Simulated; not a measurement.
# GdNi (CrB type): the equilibrium volume

At what volume is GdNi (CrB type) free of pressure?

Program: an electronic-structure code. Level of theory: DFT r²SCAN, scalar-relativistic, plane waves, PAW (the target; the first runs use scalar-relativistic PBE). These are calculated values, not measurements.

4 further runs of the same task are left out: 4 that didn't finish. Runs told in other sessions of the task aren't counted.

### Step 1. Starting point

It takes space group Cmcm (No. 63, orthorhombic). The conventional cell has a = 3.999 Å, b = 10.569 Å, c = 3.941 Å, α = 90.00°, β = 90.00°, γ = 90.00°. Around Gd (site symmetry m2m) lie 7 Ni at 2.94 to 3.07 Å. Ni (site symmetry m2m) is surrounded by 2 Ni at 2.39 Å and 7 Gd at 2.94 to 3.07 Å.

As a file:

```
Gd Ni
1.0
     1.99970   -5.28427    0.00000
     1.99970    5.28427    0.00000
     0.00000    0.00000    3.94085
Gd Ni
2 2
Direct
  0.85475 0.14525 0.25000
  0.14525 0.85475 0.75000
  0.56400 0.43600 0.25000
  0.43600 0.56400 0.75000
```

Starting moments: Gd 7.00; Ni 0.80 μB.

### Step 2. Full relaxation (PBE, 6×6×6 mesh)

Contents of input.yaml:

```yaml
crystal:
  lattice:
    - [1.9996976356, -5.284272511, 0.0]
    - [1.9996976356, 5.284272511, 0.0]
    - [0.0, 0.0, 3.9408452632]
  atoms:
    - { symbol: Gd, position: [0.85475, 0.14525, 0.25], spin: 7.0 }
    - { symbol: Gd, position: [0.14525, 0.85475, 0.75], spin: 7.0 }
    - { symbol: Ni, position: [0.564, 0.436, 0.25], spin: 0.8 }
    - { symbol: Ni, position: [0.436, 0.564, 0.75], spin: 0.8 }
basis:
  ecutwfc: 420
  ecutrho_ratio: 4
kpoints:
  mp_grid: { grid: [6, 6, 6] }
hamiltonian:
  xc: pbe
scf:
  occupations: { method: gaussian, width: 0.05 }
output:
  forces: true
  stress: true
  eigenvalues: true
  populations: true
magnetization:
  spin_polarized: true
relax:
  f_tol: 0.03
  max_steps: 60
  cell: { stress_tol: 0.3 }
```

On the command line:

```sh
> dft run input.yaml --threads 4 --pin off --max-ram 7168MiB --backend cpu --events-out ev --progress --plain --runs-dir out
```

Log:

```text
Warning: RAYON_NUM_THREADS=4 ignored (pool sized by the plan → 4); use --threads N
Gd: projections on atomic orbitals take those of the free atom [Kr 4d10] 4f7 5s2 5p6 5d1 6s2, of charge +0.00 (hamiltonian.pseudopotentials.projection_atoms); the dataset's partial waves leave at most 2.5e-4 of an orbital's norm unspanned inside its sphere
Engine: dft, aarch64-unknown-linux-gnu
Pseudopotentials: kind: paw
Pseudopotential: Gd, paw, valence charge 18, recommended cutoff 420 eV (normal), Gd.paw
Pseudopotential: Ni, paw, valence charge 18, recommended cutoff 420 eV (normal), Ni.paw
Functional definition: PBE
  parameter kappa = 0.804
  parameter beta = 0.06672455060314922
  exchange = pbe_x(kappa = kappa, mu = beta*pi^2/3)
  correlation = pbe_c(beta = beta)
Crystal: 4 atoms, lattice volume = 83.285 Å³
Basis set: ecut = 420 eV, 1627 PW (Γ), exchange–correlation on 80×80×54 points (8 copies of the dense FFT grid, shifted against one another)
Bands: 53, of which v1, the nominal top of the filled ones, is band 36 counted from 1 (35 counted from 0)
Symmetry: 8 space group operations
Space group: Cmcm (ITA 63), of the structure as read, at distance tolerance 4.4e-5 Å
Magnetic group: BNS 63.457 (UNI 555), of the structure as read, at distance tolerance 4.4e-5 Å
k-points: 52 of 216
Non-local potential: Gd, projectors of the file, l = 0: 3, l = 1: 2, l = 2: 2, l = 3: 3
Non-local potential: Ni, projectors of the file, l = 0: 3, l = 1: 2, l = 2: 3, l = 3: 1
PAW form: soft (Blöchl's): semilocal exchange-correlation on the pseudo side does not see the compensation charge
PAW one-centre angular grid: Gd, 590 points (default); XC on 64 Gauss nodes
PAW one-centre angular grid: Ni, 590 points (default); XC on 64 Gauss nodes
Initial density: superposition of atomic densities (chi_scale 0.1, normalization cell)
Starting moments: Σ|m| = 15.6 μB on 4 of 4 sites
Initial wavefunctions: pseudopotential atomic-orbital guess
Functional: x = pbe(κ = 0.804, μ = 0.2195149727645171), c = pbe(β = 0.06672455060314922)
SCF iter   1: F=—  HF=-30341.965951 eV  |F-HF|=—  |Δ(HF+E_count)|=         —  Δρ=4.06e-2 (↑1.55e-2 ↓4.06e-2)  dr2=2.65e0  dr2_m=4.40e-1  M=14.818 μB ∫|m|=14.838 μB  β_m=0.30  ethr=3.10e-3  ⟨swp⟩=6.0  Hψ=18375  notcnv=0  defer=6
Mixer restart at iter 1: flushing history
preconditioner: auto → Kerker (q_TF=auto, 2.663 Å⁻¹)  [metal: Δε(μ)=0.016 eV  Ē_g=9.124 eV  σ=0.050 eV  W_gap=0.18  n_scr=26 (ndim 8)  ℏωp=29.3 eV  f_vac=0.000  D(μ)=3.11/eV (n_scr^D=26)]
spin=Collinear: Kerker preconditioning applied to the charge; magnetization (m = ρ↑ − ρ↓) channel mixes plain (no charge-response kernel on spin).
SCF iter   2: F=—  HF=-30343.181732 eV  |F-HF|=—  |Δ(HF+E_count)|=    1.22e0  Δρ=4.28e-2 (↑1.21e-2 ↓4.28e-2)  dr2=2.97e0  dr2_m=4.51e-1  M=14.673 μB ∫|m|=14.708 μB  β_m=0.65  ethr=3.10e-3  ⟨swp⟩=2.1  Hψ=7682  notcnv=0  defer=487
SCF iter   3: F=—  HF=-30344.854161 eV  |F-HF|=—  |Δ(HF+E_count)|=    1.67e0  Δρ=3.92e-2 (↑1.10e-2 ↓3.92e-2)  dr2=2.61e0  dr2_m=3.81e-1  M=14.534 μB ∫|m|=14.582 μB  β_m=0.35  ethr=3.10e-3  ⟨swp⟩=3.2  Hψ=8603  notcnv=0  defer=488
SCF iter   4: F=—  HF=-30345.385683 eV  |F-HF|=—  |Δ(HF+E_count)|=   5.32e-1  Δρ=1.90e-2 (↑1.15e-2 ↓1.90e-2)  dr2=6.39e-1  dr2_m=1.37e-1  M=14.473 μB ∫|m|=14.497 μB  β_m=0.65  ethr=3.10e-3  ⟨swp⟩=3.0  Hψ=8237  notcnv=0  defer=490
SCF iter   5: F=—  HF=-30345.170616 eV  |F-HF|=—  |Δ(HF+E_count)|=   2.15e-1  Δρ=2.26e-2 (↑2.26e-2 ↓1.72e-2)  dr2=9.59e-1  dr2_m=1.11e-2  M=14.383 μB ∫|m|=14.483 μB  β_m=0.83  ethr=8.88e-4  ⟨swp⟩=3.3  Hψ=11668  notcnv=0  defer=474
SCF iter   6: F=—  HF=-30345.408124 eV  |F-HF|=—  |Δ(HF+E_count)|=   2.38e-1  Δρ=1.03e-2 (↑1.03e-2 ↓7.07e-3)  dr2=2.41e-1  dr2_m=6.52e-3  M=14.373 μB ∫|m|=14.534 μB  β_m=0.91  ethr=8.88e-4  ⟨swp⟩=3.4  Hψ=10886  notcnv=0  defer=490
SCF iter   7: F=—  HF=-30345.444849 eV  |F-HF|=—  |Δ(HF+E_count)|=         —  Δρ=2.40e-3 (↑6.95e-4 ↓2.40e-3)  dr2=1.64e-3  dr2_m=1.68e-3  M=14.361 μB ∫|m|=14.554 μB  β_m=0.91  ethr=3.34e-4  ⟨swp⟩=3.0  Hψ=9411  notcnv=0  defer=490
Mixer restart at iter 7: flushing history
SCF iter   8: F=—  HF=-30345.445404 eV  |F-HF|=—  |Δ(HF+E_count)|=   5.55e-4  Δρ=1.53e-3 (↑1.53e-3 ↓4.65e-4)  dr2=1.87e-3  dr2_m=3.30e-4  M=14.364 μB ∫|m|=14.578 μB  β_m=0.90  ethr=2.28e-6  ⟨swp⟩=2.0  Hψ=11263  notcnv=0  defer=486
SCF iter   9: F=—  HF=-30345.446085 eV  |F-HF|=—  |Δ(HF+E_count)|=   6.81e-4  Δρ=1.98e-3 (↑1.52e-3 ↓1.98e-3)  dr2=6.81e-3  dr2_m=5.01e-5  M=14.369 μB ∫|m|=14.584 μB  β_m=0.68  ethr=2.28e-6  ⟨swp⟩=2.0  Hψ=10526  notcnv=0  defer=483  recentre
SCF iter  10: F=—  HF=-30345.445080 eV  |F-HF|=—  |Δ(HF+E_count)|=   1.00e-3  Δρ=7.53e-4 (↑7.53e-4 ↓3.87e-4)  dr2=6.44e-4  dr2_m=2.86e-5  M=14.369 μB ∫|m|=14.594 μB  β_m=0.55  ethr=2.28e-6  ⟨swp⟩=2.0  Hψ=10508  notcnv=0  defer=483
SCF iter  11: F=—  HF=-30345.444996 eV  |F-HF|=—  |Δ(HF+E_count)|=   8.44e-5  Δρ=2.45e-4 (↑2.45e-4 ↓9.93e-5)  dr2=5.51e-5  dr2_m=4.90e-6  M=14.370 μB ∫|m|=14.596 μB  β_m=0.77  ethr=8.94e-7  ⟨swp⟩=2.3  Hψ=7218  notcnv=0  defer=483
SCF iter  12: F=—  HF=-30345.445001 eV  |F-HF|=—  |Δ(HF+E_count)|=   5.44e-6  Δρ=5.04e-5 (↑5.04e-5 ↓2.96e-5)  dr2=4.32e-6  dr2_m=2.95e-7  M=14.371 μB ∫|m|=14.601 μB  β_m=0.83  ethr=7.65e-8  ⟨swp⟩=2.0  Hψ=6742  notcnv=0  defer=483
SCF iter  13: F=—  HF=-30345.445002 eV  |F-HF|=—  |Δ(HF+E_count)|=   7.42e-7  Δρ=3.55e-5 (↑2.52e-5 ↓3.55e-5)  dr2=2.37e-6  dr2_m=5.27e-8  M=14.372 μB ∫|m|=14.602 μB  β_m=0.92  ethr=6.00e-9  ⟨swp⟩=2.0  Hψ=7734  notcnv=0  defer=483
SCF iter  14: F=—  HF=-30345.445002 eV  |F-HF|=—  |Δ(HF+E_count)|=   1.83e-7  Δρ=1.65e-5 (↑1.10e-5 ↓1.65e-5)  dr2=4.36e-7  dr2_m=1.67e-8  M=14.372 μB ∫|m|=14.602 μB  β_m=0.86  ethr=3.29e-9  ⟨swp⟩=1.6  Hψ=6020  notcnv=0  defer=483
SCF iter  15: F=—  HF=-30345.445002 eV  |F-HF|=—  |Δ(HF+E_count)|=   5.24e-8  Δρ=1.22e-6 (↑1.22e-6 ↓1.13e-6)  dr2=2.04e-9  dr2_m=6.54e-10  M=14.372 μB ∫|m|=14.603 μB  β_m=0.93  ethr=6.06e-10  ⟨swp⟩=2.0  Hψ=7782  notcnv=0  defer=483
SCF iter  16: F=-30345.445002 eV  HF=-30345.445002 eV  |F-HF|=1.88e-8  |Δ(HF+E_count)|=   2.03e-9  Δρ=2.81e-6 (↑2.81e-6 ↓2.25e-6)  dr2=2.06e-8  dr2_m=9.57e-11  M=14.372 μB ∫|m|=14.603 μB  ethr=2.83e-12  ⟨swp⟩=10.2  Hψ=23081  notcnv=0
SCF 1 converged in 16 iterations: F = -30345.445002 eV  dr2 = 2.06e-8
relax step   1: F+E_penalty+E_count = -30345.44500225 eV  Δ(F+E_penalty+E_count) = +0.000e0 eV  max|allowed force component| = 4.161e-1 eV/Å  Δτ_max = 0.0000 Å  P = +0.221 GPa  Ω = 83.285 Å³  (16 SCF iters, dr2 threshold 1.00e-7 eV, accepted)
[... from here on, the SCF cycles and remarks between the steps are left out ...]
relax step   2: F+E_penalty+E_count = -30345.41372648 eV  Δ(F+E_penalty+E_count) = +3.128e-2 eV  max|allowed force component| = 8.285e-1 eV/Å  Δτ_max = 0.1371 Å  P = +1.258 GPa  Ω = 83.356 Å³  energy of the carried Pulay correction = -1.700e-5 eV  (11 SCF iters, dr2 threshold 4.00e-7 eV, rejected (line search))
relax step   3: F+E_penalty+E_count = -30345.50376951 eV  Δ(F+E_penalty+E_count) = -5.877e-2 eV  max|allowed force component| = 1.858e-1 eV/Å  Δτ_max = 0.0513 Å  P = -0.174 GPa  Ω = 83.676 Å³  energy of the carried Pulay correction = -9.432e-5 eV  (14 SCF iters, accepted)
relax step   4: F+E_penalty+E_count = -30345.52135096 eV  Δ(F+E_penalty+E_count) = -1.758e-2 eV  max|allowed force component| = 7.893e-2 eV/Å  Δτ_max = 0.0271 Å  P = +0.670 GPa  Ω = 82.378 Å³  energy of the carried Pulay correction = +2.208e-4 eV  (11 SCF iters, dr2 threshold 4.00e-7 eV, accepted)
relax step   5: F+E_penalty+E_count = -30345.52267717 eV  Δ(F+E_penalty+E_count) = -1.326e-3 eV  max|allowed force component| = 7.710e-2 eV/Å  Δτ_max = 0.0316 Å  P = -0.659 GPa  Ω = 83.419 Å³  energy of the carried Pulay correction = -3.223e-5 eV  (10 SCF iters, dr2 threshold 4.00e-7 eV, accepted)
relax step   6: F+E_penalty+E_count = -30345.52566808 eV  Δ(F+E_penalty+E_count) = -2.991e-3 eV  max|allowed force component| = 1.354e-2 eV/Å  Δτ_max = 0.0125 Å  P = +0.008 GPa  Ω = 82.873 Å³  energy of the carried Pulay correction = +1.001e-4 eV  (10 SCF iters, dr2 threshold 4.00e-7 eV, accepted)
relax step   7: F+E_penalty+E_count = -30345.52592696 eV  Δ(F+E_penalty+E_count) = -2.589e-4 eV  max|allowed force component| = 1.346e-2 eV/Å  Δτ_max = 0.0000 Å  P = +0.023 GPa  Ω = 82.873 Å³  stress off target by 4.11e-2 GPa  SCF on the basis re-selected at this cell (its energy is not comparable with the rows above)  (11 SCF iters)
basis re-selected at this cell: Δ(F+E_penalty+E_count) = -2.589e-4 eV, ΔP = +0.015 GPa vs the last step (what re-selecting the basis moved, of the pressure what is left beyond the Pulay correction that the steps carried, after the strain that the cell walked since its last selection, with what the two solves' SCF thresholds leave and, on support functions, any second-order correction that the steps lacked; it is no measure of the basis error at this ecutwfc). The dense FFT grid was sized anew with the basis: this SCF ran on 40×40×30 points, the steps before it on 40×40×27, so part of this shift can come from that change (see relax.cell in the input reference). This SCF's stress stands 4.11e-2 GPa from its target on what of the cell is left free (relax.cell.stress_tol is 3.00e-1 GPa) and its largest allowed force component is 1.35e-2 eV/Å (relax.f_tol is 3.00e-2 eV/Å): within both
SCF converged after 11 iterations
Magnetization: 14.3665 μB (43.1832 up, 28.8168 down)
Absolute magnetization: 14.5354 μB (∫|ρ↑−ρ↓|, with the PAW one-centre terms)
Spin contamination: 0.0522 ħ² per cell (⟨S²⟩ above its minimum at these occupations)
Per-site moments (μB) at R_I (Å): [(6.987173849634263, 1.1983260464192909), (6.987173849634263, 1.1983260464192909), (-0.0356572359269088, 1.0505774897294573), (-0.0356572359269082, 1.0505774897294573)]
Free energy (F): -30345.525927 eV
Harris-Foulkes:  -30345.525927 eV  (|F-HF|=6.55e-11)
Internal energy: -30345.521487 eV  (E = F + TS)
E sigma→0 (E₀):  -30345.523707 eV
Entropy (-TS):   -0.004440 eV (-1.110 meV/atom)
Fermi energy:    14.563835 eV
--- Per-component energies (eV) ---
  E_band       = -661.035764
  E_kinetic    = 1375.715346
  E_local      = -12587.429916  (includes V_loc(G=0)·N_el)
  E_nonlocal   = 1854.467715
  E_hartree    = 5345.639271
  E_xc         = -636.115676
  E_vxc        = -724.419144  (∫ρ·V_xc dr)
  E_paw        = -16164.623960  (= ΣΔE_a)
  E_vpaw       = -1270.648655  (= ΣTr[D̂ρ^β])
  E_aug_tail   = 0.001021  (compensation charges beyond the density's cutoff)
  E_ewald      = -9533.175285
  E_smearing   = -0.004440  (= −TS)
  E_closure    = 0.000000  (closes the sum)
  Σ components = -30345.525927   (vs F -30345.525927, Δ=0.00e0)
--- Forces (eV/Å), atoms counted from 1 ---
  atom   1  Gd    -0.00000000     0.00139458     0.00000000
  atom   2  Gd     0.00000000    -0.00139458    -0.00000000
  atom   3  Ni    -0.00000000     0.01345744    -0.00000000
  atom   4  Ni     0.00000000    -0.01345744     0.00000000
  max |Σ_I F_I| component: 1.73e-18 eV/Å
--- Stress (GPa, compression-positive) ---
        0.041097      -0.000000       0.000000
       -0.000000       0.011477      -0.000000
        0.000000      -0.000000       0.017266
  P = ⅓ Tr σ = 0.0233 GPa (0.233 kbar)
--- Band table (eV; the first three rows and the last of 104) ---
  k-point 0 ↑: bands = ["-88.3318", "-88.3235", "-48.7690", "-48.7403", "-48.7337", "-48.7253", "-48.7145", "-48.7126", "-30.2926", "-30.2320", "-7.9988", "-7.8055", "-7.6411", "-7.5493", "-7.5293", "-7.4991", "8.2208", "10.1413", "10.1623", "10.1712", "10.1743", "10.1917", "10.1923", "10.2038", "10.2144", "10.2326", "10.2367", "10.2440", "10.2516", "10.2518", "10.2664", "11.3235", "11.6666", "11.9613", "12.1015", "12.3380", "12.7921", "13.1181", "13.2614", "13.2698", "13.3476", "13.5715", "15.4210", "15.4563", "15.6083", "16.4363", "16.4807", "16.8009", "18.0598", "18.1922", "18.7435", "19.3471", "19.8197"]
[... 3 lines left out ...]
--- Relaxed structure (6 steps of the walk, 5 accepted, 1 SCFs on fresh bases) ---
  F+E_penalty+E_count = -30345.52592696 eV   max|allowed force component| = 1.346e-2 eV/Å   (the final SCF, on the basis selected at the relaxed cell)
  cell:  # Å, volume = 82.8727 Å³
    - [1.920598819311367, -5.232365460327462, -2.494238148514618e-33]
    - [1.920598819311367, 5.232365460327462, 1.7005357568454162e-33]
    - [-7.820828146505225e-34, 1.564165629301045e-33, 4.123316253130456]
  atoms:
    - { symbol: Gd, position: [0.8609774818813165, 0.13902251811868355, 0.24999999999999997] }
    - { symbol: Gd, position: [0.13902251811868355, 0.8609774818813165, 0.7499999999999999] }
    - { symbol: Ni, position: [0.5714465253419423, 0.4285534746580577, 0.24999999999999997] }
    - { symbol: Ni, position: [0.4285534746580577, 0.5714465253419423, 0.7499999999999999] }
--- Löwdin populations: 4 sites ---
  site symbol       q [e]    m [muB]
     0     Gd     18.0576     7.2221
     1     Gd     18.0576     7.2221
     2     Ni     17.7724    -0.0496
     3     Ni     17.7724    -0.0496
  spilling = 0.004723 (of n_electrons = 72.000000)
```

It took 83 s on 4 threads of Arm Neoverse V2, shared host; peak memory 0.69 GiB.

Relaxation path:

```
step  energy from step 1 (meV/atom)  largest force component (eV/Å)  pressure (GPa)  volume (Å³/atom)
   1                            0.0                           0.416            0.22            20.821
   2                            7.8                           0.829            1.26            20.839
   3                          -14.7                           0.186           -0.17            20.919
   4                          -19.1                           0.079            0.67            20.594
   5                          -19.4                           0.077           -0.66            20.855
   6                          -20.2                           0.014            0.01            20.718
   7                          -20.2                           0.013            0.02            20.718
```

Step 1 is the start. Step 2 was tried and not accepted. Step 7 repeats the geometry before it on a plane-wave basis chosen anew for the final cell, which shifts the energy by -0.1 meV/atom.

This gives: volume 20.718 Å³/atom, pressure 0.02 GPa, metallic, spin moments in the atoms' spheres Gd 6.99 μB.

(Part 1 of 4 ends here.)
